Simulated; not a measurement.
Predict the output of the script below (the DFT code, driven from Python).

Input file `bo.xyz`:
```text
1

B     0.00000    0.00000    0.00000
```

The script, `bo.py`:
```python
'''How BO(-) relaxes after losing an electron.'''

import dft
import numpy as np


def main() -> None:
    geometry = dft.Crystal.molecule_from_extxyz('bo.xyz')

    calc = (
        geometry.calculation()
        .basis(gaussian='6-31G*')  # atom-centred Gaussian functions
        .functional('pbe0')
        .charge(-1)  # electrons removed from the neutral system
    )
    symbols = [site.symbol for site in geometry.cartesian_sites]
    start = np.array([site.position_ang for site in geometry.cartesian_sites], dtype=float)
    summary = calc.relax(force_tolerance=0.01, max_steps=30).run(threads=1, backend='cpu').report
    end = np.array(summary['positions_ang'])

    minimum = dft.Crystal.molecule()
    for symbol, place in zip(symbols, end):
        minimum = minimum.atom(symbol, place.tolist())
    ion = minimum.calculation().basis(gaussian='6-31G*').functional('pbe0').charge(0).spin('collinear', total=1)
    vertical = ion.run(threads=1, backend='cpu').report
    settled = ion.relax(force_tolerance=0.01, max_steps=80).run(threads=1, backend='cpu').report
    print(f'vertical ionisation energy   {vertical["free_energy_ev"] - summary["free_energy_ev"]:.3f} eV')
    print(f'adiabatic, no zero point     {settled["free_energy_ev"] - summary["free_energy_ev"]:.3f} eV')
    print(f'relaxation energy of the ion {vertical["free_energy_ev"] - settled["free_energy_ev"]:.3f} eV')
    ionised = np.array(settled['positions_ang'])
    print('final positions (A) and the move of each atom')
    for symbol, xyz, old in zip(symbols, ionised, end):
        print(f'{symbol:2s} {xyz[0]:10.5f} {xyz[1]:10.5f} {xyz[2]:10.5f}   {np.linalg.norm(xyz - old):7.4f}')


if __name__ == '__main__':
    main()
```

```console
$ python bo.py
vertical ionisation energy   -2.426 eV
adiabatic, no zero point     -2.426 eV
relaxation energy of the ion 0.000 eV
final positions (A) and the move of each atom
B     0.00000    0.00000    0.00000    0.0000
```

Notes:
- The input holds a mistake (an atom is missing), so what it prints is no property of BO.
- The energies are electronic: no zero-point or thermal terms, and the basis set is short of its limit. The product may relax into another structure. 
- The spin state was assumed, and another may lie lower.
- Anions want diffuse functions, which this basis lacks.
- The whole script took 1 s on 1 thread of Intel(R) Xeon(R) Platinum 8375C CPU @ 2.90GHz (Ice Lake) (shared host), peak memory 0.15 GiB.

(Lines on the test bed's own set-up are left out of the output.)
